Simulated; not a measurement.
# Li3Al: a trial structure relaxed

Where does this trial cell of Li3Al go when cell and atoms are let free?

Program: an electronic-structure code. Level of theory: DFT PBE, scalar-relativistic, plane waves, PAW. These are calculated values, not measurements.

## (1) The starting structure

It takes space group P6/mmm (No. 191, hexagonal). The conventional cell has a = 3.820 Å, b = 3.820 Å, c = 4.031 Å, α = 90.00°, β = 90.00°, γ = 120.00°. Li (site symmetry 6/mmm) is surrounded by 2 Al at 2.02 Å. Li (site symmetry -6m2) has 3 Li at 2.21 Å and 3 Al at 2.21 Å in its first shell of neighbours. Around Al (site symmetry 6/mmm) lie 8 Li at 2.02 to 2.21 Å.

Coordinates:

```
Li Al
1.0
     3.81972    0.00000    0.00000
    -1.90986    3.30797    0.00000
     0.00000    0.00000    4.03131
Li Al
3 1
Direct
  0.00000 0.00000 0.50000
  0.33333 0.66667 0.00000
  0.66667 0.33333 0.00000
  0.00000 0.00000 0.00000
```

The cell is invented: species swapped into a database cell of Li3N (P6/mmm, No. 191), with Al on the N sites. Lengths come from tabulated atomic sizes and are only a guess.

## (2) The guess as it stands, on a coarse mesh

The input, input.yaml:

```yaml
crystal:
  lattice:
    - [3.81971575, 0.0, 0.0]
    - [-1.90985787, 3.30797087, 0.0]
    - [0.0, 0.0, 4.03131329]
  atoms:
    - { symbol: Li, position: [0.0, 0.0, 0.5] }
    - { symbol: Li, position: [0.33333333, 0.66666667, 0.0] }
    - { symbol: Li, position: [0.66666667, 0.33333333, 0.0] }
    - { symbol: Al, position: [0.0, 0.0, 0.0] }
basis:
  ecutwfc: 420
kpoints:
  mp_grid: { grid: [6, 6, 4] }
hamiltonian:
  xc: pbe
scf:
  occupations: { method: gaussian, width: 0.1 }
  lower_state_search: "off"
output:
  forces: true
  stress: true
  eigenvalues: true
```

Started as:

```sh
$ dft run input.yaml --threads 1 --pin off --max-ram 2560MiB --backend cpu --events-out ev --progress --plain --runs-dir out
```

Output, shortened:

```text
[...]
SCF converged after 6 iterations
Free energy (F): -1146.492873 eV
[...]
E sigma→0 (E₀):  -1146.488057 eV
Entropy (-TS):   -0.009632 eV (-2.408 meV/atom)
Fermi energy:    4.119461 eV
[...]
--- Forces (eV/Å), atoms counted from 1 ---
  atom   1  Li     0.00000000    -0.00000000     0.00000000
  atom   2  Li    -0.00000000     0.00000000     0.00000000
  atom   3  Li     0.00000000    -0.00000000    -0.00000000
  atom   4  Al    -0.00000000    -0.00000000     0.00000000
[...]
--- Stress (GPa, compression-positive) ---
       39.272556       0.000000      -0.000000
        0.000000      39.272556       0.000000
       -0.000000       0.000000      36.868411
  P = ⅓ Tr σ = 38.4712 GPa (384.712 kbar)
--- Band table (eV; the first three rows and the last of 21) ---
  k-point 0: bands = ["-42.4442", "-41.2425", "-40.9867", "-2.2508", "3.0741", "6.1387", "6.1387", "7.3639", "7.3639", "8.0810"]
[...]
```

Wall time 2 s (1 thread of Intel Xeon at 2.50GHz (Skylake/Cascade Lake), shared host); peak memory 0.31 GiB.

From the probe: pressure 38.5 GPa, largest force 0.00 eV/Å, gap on this mesh none (metal). A cheap, loose relaxation comes first.

## (3) Coarse relaxation

Changes to input.yaml since step 2:

```diff
@@ -23 +23,6 @@
   eigenvalues: true
+relax:
+  adjacent_minimum: "off"
+  f_tol: 0.04
+  max_steps: 70
+  cell: { stress_tol: 0.4 }
```

Started as:

```sh
$ dft run input.yaml --threads 1 --pin off --max-ram 2560MiB --backend cpu --events-out ev --progress --plain --runs-dir out
```

Output:

```text
Warning: RAYON_NUM_THREADS=1 ignored (pool sized by the plan → 1); use --threads N
Engine: dft, x86_64-unknown-linux-gnu
Pseudopotentials: kind: paw
Pseudopotential: Li, paw, valence charge 3, recommended cutoff 420 eV (normal), Li.paw
Pseudopotential: Al, paw, valence charge 3, recommended cutoff 420 eV (normal), Al.paw
Functional definition: PBE
  parameter kappa = 0.804
  parameter beta = 0.06672455060314922
  exchange = pbe_x(kappa = kappa, mu = beta*pi^2/3)
  correlation = pbe_c(beta = beta)
Crystal: 4 atoms, lattice volume = 50.938 Å³
Basis set: ecut = 420 eV, 985 PW (Γ), exchange–correlation on 54×54×54 points (8 copies of the dense FFT grid, shifted against one another)
Bands: 10, of which v1, the nominal top of the filled ones, is band 6 counted from 1 (5 counted from 0)
Symmetry: 24 space group operations
Space group: P6/mmm (ITA 191), of the structure as read, at distance tolerance 3.7e-5 Å
k-points: 21 of 144
Non-local potential: Li, projectors of the file, l = 0: 3, l = 1: 2, l = 2: 1
Non-local potential: Al, projectors of the file, l = 0: 2, l = 1: 2, l = 2: 1
PAW form: soft (Blöchl's): semilocal exchange-correlation on the pseudo side does not see the compensation charge
PAW one-centre angular grid: Li, 110 points (default); XC on 64 Gauss nodes
PAW one-centre angular grid: Al, 110 points (default); XC on 64 Gauss nodes
Initial density: superposition of atomic densities (neutral atoms: chi_scale 0, normalization atom), corrected by the library's trained network
Initial wavefunctions: pseudopotential atomic-orbital guess
Functional: x = pbe(κ = 0.804, μ = 0.2195149727645171), c = pbe(β = 0.06672455060314922)
SCF iter   1: F=—  HF=-1146.498703 eV  |F-HF|=—  |Δ(HF+E_count)|=         —  Δρ=4.37e-3  dr2=1.83e-2  ethr=1.77e-3  ⟨swp⟩=5.1  Hψ=1400  notcnv=0
preconditioner: auto → none  [insulator: Δε(μ)=0.110 eV  Ē_g=6.281 eV  σ=0.100 eV  W_gap=0.55  n_scr=8 (ndim 8)  ℏωp=12.7 eV  f_vac=0.000  D(μ)=1.94/eV (n_scr^D=20)  ε∞_Penn≈5.1]
SCF iter   2: F=—  HF=-1146.493103 eV  |F-HF|=—  |Δ(HF+E_count)|=   5.60e-3  Δρ=1.31e-3  dr2=1.50e-3  ethr=1.52e-4  ⟨swp⟩=1.0  Hψ=379  notcnv=0
SCF iter   3: F=—  HF=-1146.492918 eV  |F-HF|=—  |Δ(HF+E_count)|=   1.85e-4  Δρ=2.93e-4  dr2=4.78e-5  ethr=1.25e-5  ⟨swp⟩=2.2  Hψ=256  notcnv=0
SCF iter   4: F=—  HF=-1146.492871 eV  |F-HF|=—  |Δ(HF+E_count)|=   4.65e-5  Δρ=7.06e-5  dr2=3.38e-6  ethr=3.98e-7  ⟨swp⟩=2.1  Hψ=256  notcnv=0
iter 5 did not close the SCF: its close was put off for the readings that it lacked (scf_convergence_deferred on its scf_iter line)
SCF iter   5: F=-1146.492873 eV  HF=-1146.492873 eV  |F-HF|=3.65e-8  |Δ(HF+E_count)|=   1.63e-6  Δρ=9.16e-6  dr2=3.23e-8  ethr=2.82e-8  ⟨swp⟩=2.0  Hψ=247  notcnv=0
SCF iter   6: F=-1146.492873 eV  HF=-1146.492873 eV  |F-HF|=2.17e-10  |Δ(HF+E_count)|=   4.12e-8  Δρ=1.37e-6  dr2=9.89e-10  ethr=2.69e-10  ⟨swp⟩=2.7  Hψ=745  notcnv=0
SCF 1 converged in 6 iterations: F = -1146.492873 eV  dr2 = 9.89e-10
relax step   1: F+E_penalty+E_count = -1146.49287305 eV  Δ(F+E_penalty+E_count) = +0.000e0 eV  max|allowed force component| = 6.014e-17 eV/Å  Δτ_max = 0.0000 Å  P = +38.471 GPa  Ω = 50.938 Å³  (6 SCF iters, dr2 threshold 1.00e-7 eV, accepted)
Crystal: 4 atoms, lattice volume = 58.525 Å³
Basis set: ecut = 420 eV, 1143 PW (Γ), exchange–correlation on 54×54×54 points (8 copies of the dense FFT grid, shifted against one another)
Initial density: handed on by an earlier stage of this run
Initial wavefunctions: those handed on with the density
iter 1 solved again at ethr=4.26e-4 eV; its pass at ethr=3.10e-3 eV (dr2=5.11e-2 eV) is discarded
SCF iter   1: F=—  HF=-1147.980726 eV  |F-HF|=—  |Δ(HF+E_count)|=         —  Δρ=5.77e-3  dr2=5.11e-2  ethr=4.26e-4  ⟨swp⟩=1.0  Hψ=1646  notcnv=0
preconditioner: auto → none  [metal: Δε(μ)=0.013 eV  Ē_g=5.895 eV  σ=0.100 eV  W_gap=0.08  n_scr=8 (ndim 8)  ℏωp=11.9 eV  f_vac=0.000  D(μ)=3.19/eV (n_scr^D=28)]
SCF iter   2: F=—  HF=-1147.964540 eV  |F-HF|=—  |Δ(HF+E_count)|=   1.62e-2  Δρ=1.54e-3  dr2=1.54e-3  ethr=4.26e-4  ⟨swp⟩=2.0  Hψ=341  notcnv=0
SCF iter   3: F=—  HF=-1147.963866 eV  |F-HF|=—  |Δ(HF+E_count)|=   6.74e-4  Δρ=7.52e-4  dr2=2.80e-4  ethr=1.28e-5  ⟨swp⟩=2.0  Hψ=259  notcnv=0
SCF iter   4: F=—  HF=-1147.963670 eV  |F-HF|=—  |Δ(HF+E_count)|=   1.97e-4  Δρ=1.59e-4  dr2=1.57e-5  ethr=2.33e-6  ⟨swp⟩=2.0  Hψ=328  notcnv=0
SCF iter   5: F=-1147.963665 eV  HF=-1147.963665 eV  |F-HF|=2.54e-8  |Δ(HF+E_count)|=   5.15e-6  Δρ=2.03e-5  dr2=2.67e-7  ethr=3.33e-9  ⟨swp⟩=4.0  Hψ=1182  notcnv=0
SCF 2 converged in 5 iterations: F = -1147.963665 eV  dr2 = 2.67e-7
relax step   2: F+E_penalty+E_count = -1147.96366456 eV  Δ(F+E_penalty+E_count) = -1.471e0 eV  max|allowed force component| = 1.712e-16 eV/Å  Δτ_max = 0.0000 Å  P = +24.762 GPa  Ω = 58.525 Å³  energy of the carried Pulay correction = -1.047e-3 eV  (5 SCF iters, dr2 threshold 4.00e-7 eV, accepted)
Crystal: 4 atoms, lattice volume = 66.221 Å³
Basis set: ecut = 420 eV, 1269 PW (Γ), exchange–correlation on 54×54×54 points (8 copies of the dense FFT grid, shifted against one another)
iter 1 solved again at ethr=3.98e-4 eV; its pass at ethr=3.10e-3 eV (dr2=4.78e-2 eV) is discarded
SCF iter   1: F=—  HF=-1148.944441 eV  |F-HF|=—  |Δ(HF+E_count)|=         —  Δρ=5.01e-3  dr2=4.78e-2  ethr=3.98e-4  ⟨swp⟩=1.0  Hψ=1711  notcnv=0
preconditioner: auto → none  [metal: Δε(μ)=0.094 eV  Ē_g=5.593 eV  σ=0.100 eV  W_gap=0.49  n_scr=8 (ndim 8)  ℏωp=11.2 eV  f_vac=0.000  D(μ)=4.06/eV (n_scr^D=28)]
SCF iter   2: F=—  HF=-1148.931096 eV  |F-HF|=—  |Δ(HF+E_count)|=   1.33e-2  Δρ=1.46e-3  dr2=2.67e-3  ethr=3.98e-4  ⟨swp⟩=2.0  Hψ=331  notcnv=0
SCF iter   3: F=—  HF=-1148.930165 eV  |F-HF|=—  |Δ(HF+E_count)|=   9.31e-4  Δρ=6.00e-4  dr2=2.27e-4  ethr=2.22e-5  ⟨swp⟩=2.3  Hψ=296  notcnv=0
SCF iter   4: F=—  HF=-1148.930059 eV  |F-HF|=—  |Δ(HF+E_count)|=   1.06e-4  Δρ=6.96e-5  dr2=5.24e-6  ethr=1.89e-6  ⟨swp⟩=2.9  Hψ=338  notcnv=0
SCF iter   5: F=-1148.930058 eV  HF=-1148.930058 eV  |F-HF|=8.44e-9  |Δ(HF+E_count)|=   5.35e-7  Δρ=1.03e-5  dr2=7.27e-8  ethr=3.33e-9  ⟨swp⟩=6.6  Hψ=1097  notcnv=0
SCF 3 converged in 5 iterations: F = -1148.930058 eV  dr2 = 7.27e-8
relax step   3: F+E_penalty+E_count = -1148.93005829 eV  Δ(F+E_penalty+E_count) = -9.664e-1 eV  max|allowed force component| = 1.156e-16 eV/Å  Δτ_max = 0.0000 Å  P = +16.030 GPa  Ω = 66.221 Å³  energy of the carried Pulay correction = -1.970e-3 eV  (5 SCF iters, dr2 threshold 4.00e-7 eV, accepted)
[... from here on, the SCF cycles and remarks between the steps are left out ...]
relax step   4: F+E_penalty+E_count = -1149.57752275 eV  Δ(F+E_penalty+E_count) = -6.475e-1 eV  max|allowed force component| = 7.633e-17 eV/Å  Δτ_max = 0.0000 Å  P = +10.110 GPa  Ω = 74.213 Å³  energy of the carried Pulay correction = -2.810e-3 eV  (6 SCF iters, dr2 threshold 4.00e-7 eV, accepted)
relax step   5: F+E_penalty+E_count = -1149.99070132 eV  Δ(F+E_penalty+E_count) = -4.132e-1 eV  max|allowed force component| = 4.973e-17 eV/Å  Δτ_max = 0.0000 Å  P = +5.791 GPa  Ω = 82.557 Å³  energy of the carried Pulay correction = -3.582e-3 eV  (6 SCF iters, dr2 threshold 4.00e-7 eV, accepted)
relax step   6: F+E_penalty+E_count = -1150.21463444 eV  Δ(F+E_penalty+E_count) = -2.239e-1 eV  max|allowed force component| = 3.759e-17 eV/Å  Δτ_max = 0.0000 Å  P = +2.721 GPa  Ω = 90.951 Å³  energy of the carried Pulay correction = -4.270e-3 eV  (5 SCF iters, dr2 threshold 4.00e-7 eV, accepted)
relax step   7: F+E_penalty+E_count = -1150.29867649 eV  Δ(F+E_penalty+E_count) = -8.404e-2 eV  max|allowed force component| = 5.551e-17 eV/Å  Δτ_max = 0.0000 Å  P = +0.465 GPa  Ω = 99.318 Å³  energy of the carried Pulay correction = -4.882e-3 eV  (5 SCF iters, dr2 threshold 4.00e-7 eV, accepted)
relax step   8: F+E_penalty+E_count = -1150.30221045 eV  Δ(F+E_penalty+E_count) = -3.534e-3 eV  max|allowed force component| = 4.742e-17 eV/Å  Δτ_max = 0.0000 Å  P = +0.021 GPa  Ω = 101.293 Å³  energy of the carried Pulay correction = -5.016e-3 eV  (5 SCF iters, dr2 threshold 4.00e-7 eV, accepted)
relax step   9: F+E_penalty+E_count = -1150.43151469 eV  Δ(F+E_penalty+E_count) = -1.293e-1 eV  max|allowed force component| = 5.782e-17 eV/Å  Δτ_max = 0.0000 Å  P = +1.104 GPa  Ω = 101.293 Å³  stress off target by 1.34e0 GPa  SCF on the basis re-selected at this cell (its energy is not comparable with the rows above)  (7 SCF iters)
relax step  10: F+E_penalty+E_count = -1150.45342947 eV  Δ(F+E_penalty+E_count) = -2.191e-2 eV  max|allowed force component| = 5.089e-17 eV/Å  Δτ_max = 0.0000 Å  P = +0.282 GPa  Ω = 106.383 Å³  energy of the carried Pulay correction = -4.103e-4 eV  (5 SCF iters, dr2 threshold 4.00e-7 eV, accepted)
relax step  11: F+E_penalty+E_count = -1150.45533342 eV  Δ(F+E_penalty+E_count) = -1.904e-3 eV  max|allowed force component| = 9.021e-17 eV/Å  Δτ_max = 0.0000 Å  P = +0.015 GPa  Ω = 108.348 Å³  energy of the carried Pulay correction = -6.160e-4 eV  (4 SCF iters, dr2 threshold 4.00e-7 eV, accepted)
Basis set: ecut = 420 eV, 2059 PW (Γ), exchange–correlation on 72×72×80 points (8 copies of the dense FFT grid, shifted against one another)
iter 1 solved again at ethr=5.04e-9 eV; its pass at ethr=3.10e-3 eV (dr2=6.04e-7 eV) is discarded
SCF iter   1: F=—  HF=-1150.455467 eV  |F-HF|=—  |Δ(HF+E_count)|=         —  Δρ=1.14e-4  dr2=4.75e-7  ethr=5.04e-9  ⟨swp⟩=3.3  Hψ=2008  notcnv=0
preconditioner: auto → none  [metal: Δε(μ)=0.030 eV  Ē_g=4.559 eV  σ=0.100 eV  W_gap=0.16  n_scr=8 (ndim 8)  ℏωp=8.7 eV  f_vac=0.000  D(μ)=4.66/eV (n_scr^D=40)]
SCF iter   2: F=—  HF=-1150.455835 eV  |F-HF|=—  |Δ(HF+E_count)|=   3.68e-4  Δρ=5.74e-5  dr2=3.63e-7  ethr=3.96e-9  ⟨swp⟩=2.4  Hψ=331  notcnv=0
SCF iter   3: F=—  HF=-1150.455932 eV  |F-HF|=—  |Δ(HF+E_count)|=   9.77e-5  Δρ=2.60e-5  dr2=8.19e-8  ethr=3.03e-9  ⟨swp⟩=2.0  Hψ=271  notcnv=0
SCF iter   4: F=—  HF=-1150.455956 eV  |F-HF|=—  |Δ(HF+E_count)|=   2.40e-5  Δρ=3.07e-6  dr2=6.56e-9  ethr=6.82e-10  ⟨swp⟩=2.0  Hψ=279  notcnv=0
SCF iter   5: F=-1150.455957 eV  HF=-1150.455957 eV  |F-HF|=6.22e-8  |Δ(HF+E_count)|=   1.92e-7  Δρ=1.42e-6  dr2=1.44e-9  ethr=2.13e-11  ⟨swp⟩=4.1  Hψ=636  notcnv=0
SCF 12 converged in 5 iterations: F = -1150.455957 eV  dr2 = 1.44e-9
relax step  12: F+E_penalty+E_count = -1150.45595667 eV  Δ(F+E_penalty+E_count) = -6.233e-4 eV  max|allowed force component| = 1.018e-16 eV/Å  Δτ_max = 0.0000 Å  P = +0.015 GPa  Ω = 108.348 Å³  stress off target by 3.97e-2 GPa  SCF on the basis re-selected at this cell (its energy is not comparable with the rows above)  (5 SCF iters)
basis re-selected at this cell: Δ(F+E_penalty+E_count) = -6.233e-4 eV, ΔP = -0.000 GPa vs the last step (what re-selecting the basis moved, of the pressure what is left beyond the Pulay correction that the steps carried, after the strain that the cell walked since its last selection, with what the two solves' SCF thresholds leave and, on support functions, any second-order correction that the steps lacked; it is no measure of the basis error at this ecutwfc). The dense FFT grid was sized anew with the basis: this SCF ran on 36×36×40 points, the steps before it on 32×32×36, so part of this shift can come from that change (see relax.cell in the input reference). This SCF's stress stands 3.97e-2 GPa from its target on what of the cell is left free (relax.cell.stress_tol is 4.00e-1 GPa) and its largest allowed force component is 1.02e-16 eV/Å (relax.f_tol is 4.00e-2 eV/Å): within both
SCF converged after 5 iterations
Free energy (F): -1150.455957 eV
Harris-Foulkes:  -1150.455957 eV  (|F-HF|=6.22e-8)
Internal energy: -1150.432677 eV  (E = F + TS)
E sigma→0 (E₀):  -1150.444317 eV
Entropy (-TS):   -0.023279 eV (-5.820 meV/atom)
Fermi energy:    0.471668 eV
--- Per-component energies (eV) ---
  E_band       = -284.531025
  E_kinetic    = 83.279230
  E_local      = -475.862306  (includes V_loc(G=0)·N_el)
  E_nonlocal   = -88.475373
  E_hartree    = 151.572667
  E_xc         = -67.755498
  E_vxc        = -64.897722  (∫ρ·V_xc dr)
  E_paw        = -530.475375  (= ΣΔE_a)
  E_vpaw       = -41.719963  (= ΣTr[D̂ρ^β])
  E_aug_tail   = 0.000029  (compensation charges beyond the density's cutoff)
  E_ewald      = -222.716052
  E_smearing   = -0.023279  (= −TS)
  E_closure    = 0.000000  (closes the sum)
  Σ components = -1150.455957   (vs F -1150.455957, Δ=0.00e0)
--- Forces (eV/Å), atoms counted from 1 ---
  atom   1  Li    -0.00000000    -0.00000000     0.00000000
  atom   2  Li     0.00000000    -0.00000000    -0.00000000
  atom   3  Li    -0.00000000     0.00000000     0.00000000
  atom   4  Al     0.00000000     0.00000000     0.00000000
  max |Σ_I F_I| component: 9.25e-18 eV/Å
--- Stress (GPa, compression-positive) ---
        0.003107      -0.000000      -0.000000
        0.000000       0.003107      -0.000000
       -0.000000      -0.000000       0.039731
  P = ⅓ Tr σ = 0.0153 GPa (0.153 kbar)
--- Band table (eV; the first three rows and the last of 21) ---
  k-point 0: bands = ["-46.3784", "-45.6084", "-45.5814", "-4.6686", "-0.1142", "1.7697", "1.7697", "2.2269", "3.3496", "3.3496"]
  k-point 1: bands = ["-46.3784", "-45.6084", "-45.5814", "-4.5848", "-0.8469", "1.8890", "1.8890", "3.4301", "3.4301", "3.6039"]
  k-point 2: bands = ["-46.3784", "-45.6084", "-45.5814", "-4.4894", "-1.3434", "2.0286", "2.0286", "3.5182", "3.5182", "4.8809"]
  k-point 20: bands = ["-46.3784", "-45.5949", "-45.5949", "-3.7731", "-0.4334", "-0.4334", "0.5104", "1.7964", "1.7964", "5.5577"]
--- Relaxed structure (10 steps of the walk, 10 accepted, 2 SCFs on fresh bases) ---
  F+E_penalty+E_count = -1150.45595667 eV   max|allowed force component| = 1.018e-16 eV/Å   (the final SCF, on the basis selected at the relaxed cell)
  cell:  # Å, volume = 108.3483 Å³
    - [4.801642295599158, -3.628842550237587e-9, -4.262862176285368e-17]
    - [-2.400821144656909, 4.158344209689121, 2.131431085352645e-17]
    - [-4.499008324637266e-17, -3.0980687889435186e-33, 5.426399657997391]
  atoms:
    - { symbol: Li, position: [-7.703719777548943e-34, 1.5461132340219655e-34, 0.5] }
    - { symbol: Li, position: [0.33333333333333337, 0.6666666666666667, 8.398460751542083e-34] }
    - { symbol: Li, position: [0.6666666666666667, 0.3333333333333333, 7.703719777548943e-34] }
    - { symbol: Al, position: [-1.1795423167475794e-34, 2.3481665840302394e-34, 0.0] }
```

Wall time 28 s (1 thread of Intel Xeon at 2.50GHz (Skylake/Cascade Lake), shared host); peak memory 0.38 GiB.

Relaxation path:

```
step  energy from step 1 (eV/cell)  largest force component (eV/Å)  pressure (GPa)  volume (Å³)
   1                        0.0000                          0.0000           38.47        50.94
   2                       -1.4708                          0.0000           24.76        58.52
   3                       -2.4372                          0.0000           16.03        66.22
   4                       -3.0847                          0.0000           10.11        74.21
   5                       -3.4978                          0.0000            5.79        82.56
   6                       -3.7218                          0.0000            2.72        90.95
   7                       -3.8058                          0.0000            0.46        99.32
   8                       -3.8093                          0.0000            0.02       101.29
   9                       -3.9386                          0.0000            1.10       101.29
  10                       -3.9606                          0.0000            0.28       106.38
  11                       -3.9625                          0.0000            0.02       108.35
  12                       -3.9631                          0.0000            0.02       108.35
```

Step 1 is the start. Steps 9, 12 each repeat the geometry before them on a plane-wave basis chosen anew, so the energy can jump there without any move.

|  | before | after | change |
| --- | --- | --- | --- |
| a (Å) | 3.820 | 4.802 | +25.7 % |
| b (Å) | 3.820 | 4.802 | +25.7 % |
| c (Å) | 4.031 | 5.426 | +34.6 % |
| volume (Å³/atom) | 12.73 | 27.09 | +112.7 % |
| shortest distance (Å) | 2.016 | 2.713 | +34.6 % |
| space group (0.01 Å) | P6/mmm | P6/mmm | same |

Forces and stress were held to the start's 24 operations: a distortion of lower symmetry was not tested.

(Part 1 of 2 ends here.)
